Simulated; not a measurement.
# TiWN2: properties of a relaxed candidate, part 3 of 3

Aim: for this structure of TiWN2, compute bands, density of states and charges, tighten the relaxation, test it by its phonons and see how the gap depends on the functional.

DFT PBE, scalar-relativistic, plane waves, PAW.

## (5) Level of theory: r2SCAN

File input.yaml:

```yaml
crystal:
  lattice:
    - [2.8688885824, 0.0, 0.0]
    - [-1.4344442912, 2.484530393, 0.0]
    - [0.0, 0.0, 5.622774155]
  atoms:
    - { symbol: Ti, position: [0.3333333333, 0.6666666667, 0.5] }
    - { symbol: W, position: [0.3333333333, 0.6666666667, 0.0] }
    - { symbol: "N", position: [0.0, 0.0, 0.7582192013] }
    - { symbol: "N", position: [0.0, 0.0, 0.2417807987] }
basis:
  ecutwfc: 500
kpoints:
  mp_grid: { grid: [18, 18, 8] }
  band_path:
    path:
      - [[0.0, 0.0, 0.0], [0.5, 0.0, 0.0], [0.33333333, 0.33333333, 0.0], [0.0, 0.0, 0.0], [0.0, 0.0, 0.5], [0.5, 0.0, 0.5], [0.33333333, 0.33333333, 0.5], [0.0, 0.0, 0.5]]
      - [[0.5, 0.0, 0.5], [0.5, 0.0, 0.0]]
      - [[0.33333333, 0.33333333, 0.5], [0.33333333, 0.33333333, 0.0]]
    npoints: 14
hamiltonian:
  xc: r2scan
scf:
  occupations: { method: gaussian, width: 0.1 }
  n_extra_bands: 10
output:
  forces: true
  stress: true
  eigenvalues: true
  populations: true
  dos: { projected: true, de: 0.02, nscf_kmesh: { grid: [22, 22, 10] } }
  bader: true
  write_density: true
  write_potential: true
  elf: true
  volumetric_format: npy
```

Started as:

```
$ dft run input.yaml --threads 1 --pin off --max-ram 2560MiB --backend cpu --events-out ev --progress --plain --runs-dir out
```

The program printed:

```text
Warning: RAYON_NUM_THREADS=1 ignored (pool sized by the plan → 1); use --threads N
scf.n_extra_bands = 10 over 18 filled bands (N_el = 36.0): the run solves 28 bands
Engine: dft, x86_64-unknown-linux-gnu
Pseudopotentials: kind: paw
Pseudopotential: Ti, paw, valence charge 12, recommended cutoff 500 eV (meta_gga), Ti.paw
Pseudopotential: W, paw, valence charge 14, recommended cutoff 500 eV (meta_gga), W.paw
Pseudopotential: N, paw, valence charge 5, recommended cutoff 500 eV (meta_gga), N.paw
Functional definition: r2SCAN
  parameter k0 = 0.174
  parameter k1 = 0.065
  parameter a1 = 4.9479
  exchange = r2scan_x(k0 = k0, k1 = k1, a1 = a1)
  correlation = r2scan_c
Crystal: 4 atoms, lattice volume = 40.078 Å³
Basis set: ecut = 500 eV, 1005 PW (Γ), exchange–correlation on 96×96×180 points (64 copies of the dense FFT grid, shifted against one another)
Bands: 28, of which v1, the nominal top of the filled ones, is band 18 counted from 1 (17 counted from 0)
Symmetry: 12 space group operations
Space group: P-6m2 (ITA 187), of the structure as read, at distance tolerance 3.4e-5 Å
k-points: 185 of 2592 (time reversal used)
Non-local potential: Ti, projectors of the file, l = 0: 3, l = 1: 2, l = 2: 3, l = 3: 1
Non-local potential: W, projectors of the file, l = 0: 3, l = 1: 2, l = 2: 2, l = 3: 1
Non-local potential: N, projectors of the file, l = 0: 2, l = 1: 2, l = 2: 1
PAW form: soft (Blöchl's): semilocal exchange-correlation on the pseudo side does not see the compensation charge
PAW frozen core: Ti, regenerated for the run's functional (the file was generated under x = pbe(κ = 0.804, μ = 0.2195149727645171), c = pbe(β = 0.06672455060314922))
PAW frozen core: W, regenerated for the run's functional (the file was generated under x = pbe(κ = 0.804, μ = 0.2195149727645171), c = pbe(β = 0.06672455060314922))
PAW frozen core: N, regenerated for the run's functional (the file was generated under x = pbe(κ = 0.804, μ = 0.2195149727645171), c = pbe(β = 0.06672455060314922))
PAW one-centre angular grid: Ti, 590 points (default); XC on 160 Gauss nodes
PAW one-centre angular grid: W, 590 points (default); XC on 160 Gauss nodes
PAW one-centre angular grid: N, 302 points (default); XC on 160 Gauss nodes
Initial density: superposition of atomic densities (neutral atoms: chi_scale 0, normalization atom), corrected by the library's trained network
Initial wavefunctions: pseudopotential atomic-orbital guess
Functional: x = r2scan, c = r2scan; τ floored in thin density (d = 2e-4 eV/Å³)
SCF iter   1: F=—  HF=-13675.727554 eV  |F-HF|=—  |Δ(HF+E_count)|=         —  Δρ=1.37e-2  dr2=1.26e-1  dr2_τ=2.53e-1  ethr=1.77e-3  ⟨swp⟩=5.5  Hψ=24010  notcnv=0  defer=12
preconditioner: auto → Kerker (q_TF=auto, 2.680 Å⁻¹)  [metal: Δε(μ)=0.034 eV  Ē_g=11.856 eV  σ=0.100 eV  W_gap=0.19  n_scr=10 (ndim 8)  ℏωp=26.2 eV  f_vac=0.000  D(μ)=0.51/eV (n_scr^D=2)]
SCF iter   2: F=—  HF=-13675.922344 eV  |F-HF|=—  |Δ(HF+E_count)|=   1.95e-1  Δρ=9.84e-3  dr2=5.89e-2  dr2_τ=1.54e-3  ethr=3.49e-4  ⟨swp⟩=2.9  Hψ=10000  notcnv=0  defer=312
SCF iter   3: F=—  HF=-13675.926421 eV  |F-HF|=—  |Δ(HF+E_count)|=   4.08e-3  Δρ=6.80e-3  dr2=2.04e-2  dr2_τ=4.59e-3  ethr=1.64e-4  ⟨swp⟩=2.0  Hψ=8110  notcnv=0  defer=312
SCF iter   4: F=—  HF=-13675.922806 eV  |F-HF|=—  |Δ(HF+E_count)|=   3.62e-3  Δρ=2.35e-3  dr2=2.28e-3  dr2_τ=1.32e-4  ethr=5.67e-5  ⟨swp⟩=1.6  Hψ=5950  notcnv=0  defer=312
SCF iter   5: F=—  HF=-13675.922601 eV  |F-HF|=—  |Δ(HF+E_count)|=   2.04e-4  Δρ=5.65e-4  dr2=2.62e-4  dr2_τ=1.78e-5  ethr=6.34e-6  ⟨swp⟩=2.0  Hψ=6837  notcnv=0  defer=312
SCF iter   6: F=—  HF=-13675.922596 eV  |F-HF|=—  |Δ(HF+E_count)|=   5.17e-6  Δρ=3.03e-4  dr2=3.61e-5  dr2_τ=4.63e-6  ethr=7.28e-7  ⟨swp⟩=2.3  Hψ=6692  notcnv=0  defer=312
SCF iter   7: F=—  HF=-13675.922595 eV  |F-HF|=—  |Δ(HF+E_count)|=   8.29e-7  Δρ=8.91e-5  dr2=3.15e-6  dr2_τ=1.96e-7  ethr=1.00e-7  ⟨swp⟩=2.0  Hψ=7278  notcnv=0  defer=312
SCF iter   8: F=-13675.922596 eV  HF=-13675.922596 eV  |F-HF|=2.59e-8  |Δ(HF+E_count)|=   8.38e-7  Δρ=1.45e-5  dr2=7.10e-8  dr2_τ=3.20e-9  ethr=2.78e-10  ⟨swp⟩=12.4  Hψ=34239  notcnv=0
SCF 1 converged in 8 iterations: F = -13675.922596 eV  dr2 = 7.10e-8
NSCF: frozen V_eff on 129 k-points
NSCF: frozen V_eff on 312 k-points
SCF converged after 8 iterations
Free energy (F): -13675.922596 eV
Harris-Foulkes:  -13675.922596 eV  (|F-HF|=2.59e-8)
Internal energy: -13675.919476 eV  (E = F + TS)
E sigma→0 (E₀):  -13675.921036 eV
Entropy (-TS):   -0.003121 eV (-0.780 meV/atom)
Fermi energy:    19.325478 eV
--- Per-component energies (eV) ---
  E_band       = -184.979656
  E_kinetic    = 991.332082
  E_local      = -1540.362148  (includes V_loc(G=0)·N_el)
  E_nonlocal   = 96.047859
  E_hartree    = 576.580496
  E_xc         = -464.345861
  E_vxc        = -565.565164  (∫ρ·V_xc dr)
  E_paw        = -9906.922094  (= ΣΔE_a)
  E_vpaw       = -351.632472  (= ΣTr[D̂ρ^β])
  E_aug_tail   = 0.000095  (compensation charges beyond the density's cutoff)
  E_vtau       = 32.037425  (kinetic-family band-sum trace: ∫τ·v_τ [+ j·A + Jᵃ·Aᵃ] dr)
  E_ewald      = -3427.349370
  E_core_change = -0.900535  (= ΣΔE_core)
  E_smearing   = -0.003121  (= −TS)
  E_closure    = 0.000000  (closes the sum)
  Σ components = -13675.922596   (vs F -13675.922596, Δ=0.00e0)
--- Forces (eV/Å), atoms counted from 1 ---
  atom   1  Ti    -0.00000000    -0.00000000     0.00000000
  atom   2  W      0.00000000     0.00000000     0.00000000
  atom   3  N      0.00000000     0.00000000     0.21412345
  atom   4  N      0.00000000     0.00000000    -0.21412345
  max |Σ_I F_I| component: 2.96e-16 eV/Å
--- Stress (GPa, compression-positive) ---
       -4.586352       0.000000       0.000000
        0.000000      -4.586352       0.000000
        0.000000       0.000000      -4.624463
  P = ⅓ Tr σ = -4.5991 GPa (-45.991 kbar)
--- Band table (eV; the first three rows and the last of 185) ---
  k-point 0: bands = ["-58.2901", "-40.1741", "-22.0763", "-21.4609", "-21.4609", "-15.6000", "-15.0042", "-15.0042", "0.1828", "2.7361", "9.5279", "13.9151", "13.9151", "15.1642", "15.1642", "15.3516", "16.1331", "19.0688", "19.0688", "21.0939", "21.7896", "21.7896", "22.1752", "22.1752", "22.3670", "22.3670", "22.6584", "28.3629"]
  k-point 1: bands = ["-58.2901", "-40.1742", "-22.0741", "-21.4609", "-21.4609", "-15.6054", "-15.0042", "-15.0042", "0.2433", "2.6337", "9.6852", "13.9295", "13.9295", "14.9128", "15.1580", "15.1580", "16.5292", "19.0903", "19.0903", "20.9336", "21.4327", "21.4327", "22.1879", "22.1879", "22.6996", "22.6996", "22.7279", "27.3905"]
  k-point 2: bands = ["-58.2901", "-40.1743", "-22.0688", "-21.4609", "-21.4609", "-15.6184", "-15.0043", "-15.0043", "0.4100", "2.3711", "10.1037", "13.9659", "13.9659", "14.1902", "15.1402", "15.1402", "17.1713", "19.1809", "19.1809", "20.4561", "20.8285", "20.8285", "22.4190", "22.4190", "22.9399", "23.0055", "23.0055", "26.4591"]
  k-point 184: bands = ["-58.2056", "-40.0581", "-22.1668", "-22.0918", "-21.8466", "-15.4818", "-15.4650", "-15.4359", "2.5225", "2.7315", "10.9709", "12.3050", "12.4224", "12.6951", "13.2031", "13.7475", "17.1502", "19.2676", "20.5077", "21.6782", "22.4215", "22.5321", "22.6448", "23.3935", "24.4830", "24.5740", "30.2662", "30.8020"]
--- Löwdin populations: 4 sites ---
  site symbol       q [e]
     0     Ti     11.2671
     1      W     13.0334
     2      N      5.7526
     3      N      5.7526
  spilling = 0.005398 (of n_electrons = 36.000000)
--- Bader charges: 4 sites ---
  site symbol  charge [e]  shift [e]
     0     Ti      1.3887     0.0009
     1      W      1.7252     0.0021
     2      N     -1.5570     0.0015
     3      N     -1.5570     0.0015
  estimated error of the sums over rays = 5.1e-4 e
```

Wall time 68 s (1 thread of Intel Xeon 6975P-C (Granite Rapids), shared host); peak memory 0.65 GiB.

Site by site:

```tsv
atom	Löwdin electrons	Bader charge (e)	Bader volume (Å³)
Ti1	11.27	+1.39	9.5
W2	13.03	+1.73	10.9
N3	5.75	-1.56	9.8
N4	5.75	-1.56	9.8
```

The Löwdin counts miss 0.19 of the 36 electrons, which the atomic orbitals do not span, so they are no charges.

bands.tsv at the labelled points (eV, zero at the Fermi level; the bands nearest the Fermi level):

```
point  band 15  band 16  band 17  band 18  band 19  band 20  band 21  band 22
    Γ    -4.16    -3.97    -3.19    -0.26    -0.26     1.77     2.46     2.46
    M    -5.14    -3.60    -3.57    -0.53     2.02     2.94     3.22     3.52
    K    -5.25    -4.51    -1.87     0.52     0.68     0.71     1.96     3.26
    Γ    -4.16    -3.97    -3.19    -0.26    -0.26     1.77     2.46     2.46
    A    -4.22    -4.22    -0.96    -0.06     0.36     0.36     0.48     0.48
    L    -5.45    -4.35    -2.60    -0.79     2.08     2.19     2.68     3.27
    H    -6.12    -5.58    -2.17    -0.06     1.18     2.35     3.10     3.21
    A    -4.22    -4.22    -0.96    -0.06     0.36     0.36     0.48     0.48
    L    -5.45    -4.35    -2.60    -0.79     2.08     2.19     2.68     3.27
    M    -5.14    -3.60    -3.57    -0.53     2.02     2.94     3.22     3.52
    H    -6.12    -5.58    -2.17    -0.06     1.18     2.35     3.10     3.21
    K    -5.25    -4.51    -1.87     0.52     0.68     0.71     1.96     3.26
```

States per cell in windows of 1 eV, from dos.tsv and pdos.tsv (zero at the Fermi level):

```
from  to  total  Ti 3d  W 5d  N 2p
  -8  -7   2.04   0.18  0.45  1.20
  -7  -6   1.96   0.12  0.46  1.22
  -6  -5   2.92   0.25  0.60  1.94
  -5  -4   2.90   0.34  0.43  2.05
  -4  -3   1.10   0.14  0.61  0.31
  -3  -2   0.97   0.09  0.63  0.21
  -2  -1   0.41   0.24  0.08  0.04
  -1   0   1.64   1.20  0.18  0.11
   0   1   0.88   0.39  0.37  0.09
   1   2   2.48   1.15  0.90  0.33
   2   3   3.82   1.75  1.33  0.47
   3   4   4.87   2.50  1.29  0.65
   4   5   2.46   0.76  0.80  0.67
   5   6   1.61   0.37  0.50  0.57
```

Below -8 eV lie 22 or so more states.

Density in a lattice plane of the grid's cell (edges 2.87 and 5.62 Å, at 0.667 of the third edge), which holds Ti and W.

Ten even steps from '0' (0.22 e/Å³) to '9' (10.05 e/Å³):
```
013444310000
002343200000
000111000000
000000000000
000000000000
000000000000
000000000000
001343100000
014787410000
015898510000
014787410000
001343100000
000000000000
000000000000
000000000000
000000000000
000111000000
002343200000
013444310000
024434420000
```
Columns run along the first of these edges and rows up along the second, over one cell in 12 and 20 even steps from the bottom left corner. Atoms in the plane (fractional): Ti at (0.33, 0.50), W at (0.33, 0.00).

ELF in the same plane.

Values, 12 rows by 6 columns:
```
0.18 0.62 0.66 0.62 0.18 0.33
0.41 0.22 0.40 0.22 0.41 0.60
0.61 0.28 0.23 0.28 0.61 0.70
0.34 0.11 0.30 0.11 0.34 0.58
0.09 0.52 0.66 0.52 0.09 0.25
0.21 0.58 0.00 0.58 0.21 0.23
0.09 0.52 0.66 0.52 0.09 0.25
0.34 0.11 0.30 0.11 0.34 0.58
0.61 0.28 0.23 0.28 0.61 0.70
0.41 0.22 0.40 0.22 0.41 0.60
0.18 0.62 0.66 0.62 0.18 0.33
0.31 0.65 0.00 0.65 0.32 0.31
```
Columns run along the first of these edges and rows up along the second, over one cell in 6 and 12 even steps from the bottom left corner. Atoms in the plane (fractional): Ti at (0.33, 0.50), W at (0.33, 0.00).

Both are smooth fields of the valence electrons: close to the nuclei they are not physical.

Outside the cores ELF peaks at 0.84 beside N, off the lines to its neighbours, 0.6 Å from N; 0.78 between the atoms, 1.7 Å from Ti.

## (6) The levels side by side

```tsv
level	gap (eV)	pressure (GPa)	CPU time	against the first
PBE	0.00	0.0	48 s	× 1
r2SCAN	0.00	-4.6	68 s	× 1.4
```

All at the geometry relaxed with the first.

## (7) What came out

The summary covers parts 1 to 3.

| quantity | value |
| --- | --- |
| gap | none (metal) |
| states at the Fermi level | 0.77 per eV per cell |
| Bader charges | Ti +1.34, W +1.65, N -1.50 e |
| highest frequency on the q mesh | 605 cm⁻¹ |
| zero-point energy | 74.6 meV/atom |
| S and C_V at 300 K | 1.81 and 2.18 k_B/atom |
| gap (r2SCAN) | none (metal) |
| states at the Fermi level (r2SCAN) | 0.56 per eV per cell |
| Bader charges (r2SCAN) | Ti +1.39, W +1.73, N -1.56 e |

What this shows: It comes out metallic. Of the projected weight within 0.25 eV of the Fermi level, the largest part is Ti 3d (66 %) and W 5d (25 %). Bader charges reach 1.7 e, so charge transfer in this metal is strong. No mode on the 3×3×1 mesh is imaginary. The q mesh is coarse, so values between its points are rough. At 300 K the heat capacity has reached 73 % of the Dulong–Petit value: stiff, high modes are still partly frozen out. All levels find a metal. At this fixed cell r2SCAN gives -4.6 GPa, so it would relax to a smaller volume. These runs have no spin-orbit coupling; with W it would split and shift bands. In a metal such response values depend on mesh and smearing, which were not converged here.
